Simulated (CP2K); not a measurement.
# C3H8SSi (SMILES C[SiH2]C(C)=S), step by step, part 4 of 4

CP2K 2026.2.

**5. Energy and gradient at PM6 (run 4)**

molecule.inp

```
&global
 project molecule
 run_type ENERGY_FORCE
 print_level MEDIUM
&end global

&force_eval
 method QUICKSTEP
 &dft
  charge 0
  multiplicity 1
  &qs
   method PM6
   eps_default 1.0E-10
   &se
    &coulomb
     cutoff [angstrom] 50
     rc_range [angstrom] 0
    &end coulomb
    &exchange
     cutoff [angstrom] 50
     rc_range [angstrom] 0
    &end exchange
   &end se
  &end qs
  &poisson
   periodic NONE
   poisson_solver ANALYTIC
  &end poisson
  &scf
   scf_guess ATOMIC
   eps_scf 1.0E-07
   max_scf 150
   added_mos 8
   &diagonalization
    algorithm STANDARD
   &end diagonalization
   &mixing
    method DIRECT_P_MIXING
    alpha 0.4
   &end mixing
  &end scf
  &print
   &moments
    periodic F
    reference COM
    max_moment 1
   &end moments
   &mo ON
    energies T
    occupation_numbers T
    ndigits 6
    &each
     qs_scf 0
    &end each
    add_last NUMERIC
   &end mo
   &hirshfeld OFF
   &end hirshfeld
  &end print
 &end dft
 &subsys
  &cell
   abc [angstrom] 14.5 14.8 13.9
   periodic NONE
  &end cell
  &coord
   C      5.763749     8.182004     8.384652
   Si     6.647639     8.500919     6.816544
   C      8.072410     7.124948     6.647901
   C      7.588138     5.767321     6.390503
   S      9.486245     7.710482     6.809748
   H      5.213451     7.224363     8.435827
   H      6.372834     8.227901     9.305732
   H      4.980079     8.965429     8.526740
   H      5.869999     8.278587     5.590274
   H      7.375533     9.778403     6.796961
   H      6.777086     5.447228     7.081272
   H      8.372179     4.988924     6.461882
   H      7.151051     5.662553     5.370145
  &end coord
  &topology
   &center_coordinates
   &end center_coordinates
  &end topology
 &end subsys
 &print
  &forces ON
  &end forces
 &end print
&end force_eval
```

Launch:

```
$ OMP_NUM_THREADS=1 cp2k.psmp molecule.inp > molecule.out
```

Standard output, cut to the lines that bear on the results:

```text
CP2K| version string:                                       CP2K version 2026.2
[...]
 GLOBAL| Method name                                                        CP2K
[...]
 GLOBAL| Run type                                                   ENERGY_FORCE
[...]
                             - Atoms:                                         13
[...]
                             - Spherical basis functions:                     38
[...]
 Number of electrons:                                                         30
[...]
  *** SCF run converged in    34 steps ***
  Core-core repulsion energy [eV]:                           2000.48468413483965
  Core Hamiltonian energy [eV]:                             -1125.90515909581495
  Two-electron integral energy [eV]:                        -3195.70571104179226
  Electronic energy [eV]:                                   -2723.75801461671108
  Total energy [eV]:                                         -723.27333048187154
  Atomic reference energy [eV]:                               723.63762677906686
  Heat of formation [kcal/mol]:                                 8.40087285205673
[...]
 ENERGY| Total FORCE_EVAL ( QS ) energy [hartree]            -26.579806976910163
[...]
```

It took 1.4 s on 1 thread of Intel Xeon Platinum 8259CL at 2.50GHz (Skylake/Cascade Lake), shared host; peak memory 0.19 GiB.

**6. Outcome**

What follows sums up all 4 parts.

| quantity | value |
| --- | --- |
| run 1, PM6: total energy at the end | -26.59042 Eh |
| run 1, PM6: dipole moment | 2.26 D |
| run 1, PM6: heat of formation | 1.7 kcal/mol |
| doublet cation, run 2: total energy | -26.29730 Eh |
| doublet cation, run 2: heat of formation at this unrelaxed shape | 185.7 kcal/mol |
| doublet cation, run 2: largest force on an atom | 2.259 eV/Å |
| doublet cation, run 3: total energy at the end | -26.30550 Eh |
| doublet cation, run 3: heat of formation | 180.5 kcal/mol |
| run 4, PM6: total energy | -26.57981 Eh |
| run 4, PM6: dipole moment | 3.46 D |
| run 4, PM6: HOMO energy | -7.94 eV |
| run 4, PM6: LUMO energy | -0.50 eV |
| run 4, PM6: HOMO–LUMO gap | 7.44 eV |
| run 4, PM6: heat of formation at this unrelaxed shape | 8.4 kcal/mol |
| run 4, PM6: largest force on an atom | 3.352 eV/Å |
| adiabatic ionisation energy (to the doublet cation, no zero-point term) | 7.753 eV |

What this shows: The adiabatic ionisation energy (to the doublet cation, no zero-point term) is 7.75 eV (179 kcal/mol). The largest force (run 4, PM6) is 3.35 eV/Å: the shape isn't a stationary point for this species at this level. The optimisation (run 1, PM6) took 51 steps. The optimisation (doublet cation, run 3) took 98 steps.
